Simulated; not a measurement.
Run this with the program, Python API and show what comes out.

The script, `c3h3fse_ip.py`:
```python
"""Vertical ionisation energy and electron affinity of C3H3FSe."""

import dft


def energy_of(molecule, charge=0, unpaired=0):
    calc = (
        molecule.calculation()
        .basis(gaussian="def2-SVPD")
        .functional("r2scan", dispersion="d4")
    )
    if charge:
        calc = calc.charge(charge)
    if unpaired:
        calc = calc.spin("collinear", total=unpaired)
    report = calc.run(threads=1).report
    if report["published_state_doubts"]:
        print("  doubts:", report["published_state_doubts"])
    return report["free_energy_ev"]

geometry_ang = [
    ("F", (1.495, 0.7307, 0.4305)),
    ("C", (0.6252, -0.3023, 0.7271)),
    ("C", (-0.5831, -0.3808, -0.2058)),
    ("C", (-0.6637, 0.4917, -1.1576)),
    ("Se", (-1.0673, 1.9753, -2.2114)),
    ("H", (0.2694, -0.1747, 1.771)),
    ("H", (1.2461, -1.2337, 0.653)),
    ("H", (-1.2295, -1.1634, -0.0626)),
]
molecule = dft.Crystal.molecule()
for symbol, xyz in geometry_ang:
    molecule = molecule.atom(symbol, xyz)

# total-energy differences at one geometry
parent = energy_of(molecule, 0, 0)
cation = energy_of(molecule, 1, 1)
print(f"E(N)   = {parent:.5f} eV")
print(f"E(N-1) = {cation:.5f} eV  (1 unpaired)")
print(f"vertical ionisation energy {cation - parent:.3f} eV")
anion = energy_of(molecule, -1, 1)
print(f"E(N+1) = {anion:.5f} eV  (1 unpaired)")
print(f"vertical electron affinity {parent - anion:.3f} eV" + ("" if anion < parent else " (unbound in this basis)"))
print(f"fundamental gap IP - EA = {cation + anion - 2 * parent:.3f} eV")
```

```console
$ python c3h3fse_ip.py
E(N)   = -71208.66078 eV
E(N-1) = -71200.15332 eV  (1 unpaired)
vertical ionisation energy 8.507 eV
E(N+1) = -71209.77397 eV  (1 unpaired)
vertical electron affinity 1.113 eV
fundamental gap IP - EA = 7.394 eV
```

At this unrelaxed geometry removing an electron costs 8.51 eV and adding one releases 1.11 eV.

Caveats:
- Total energies depend on the basis set; only differences at equal settings carry meaning.
- The geometry is a force-field or estimated start, not a minimum of this method, and the basis set is short of its limit. All parts are taken at fixed geometry, without zero-point energy. At an unrelaxed start these energies can be a whole eV from those at the minimum, and a small affinity can change sign.
- Finished in 58 s on 1 thread of Intel(R) Xeon(R) Processor @ 2.30GHz, on a shared host, peak memory 0.37 GiB.
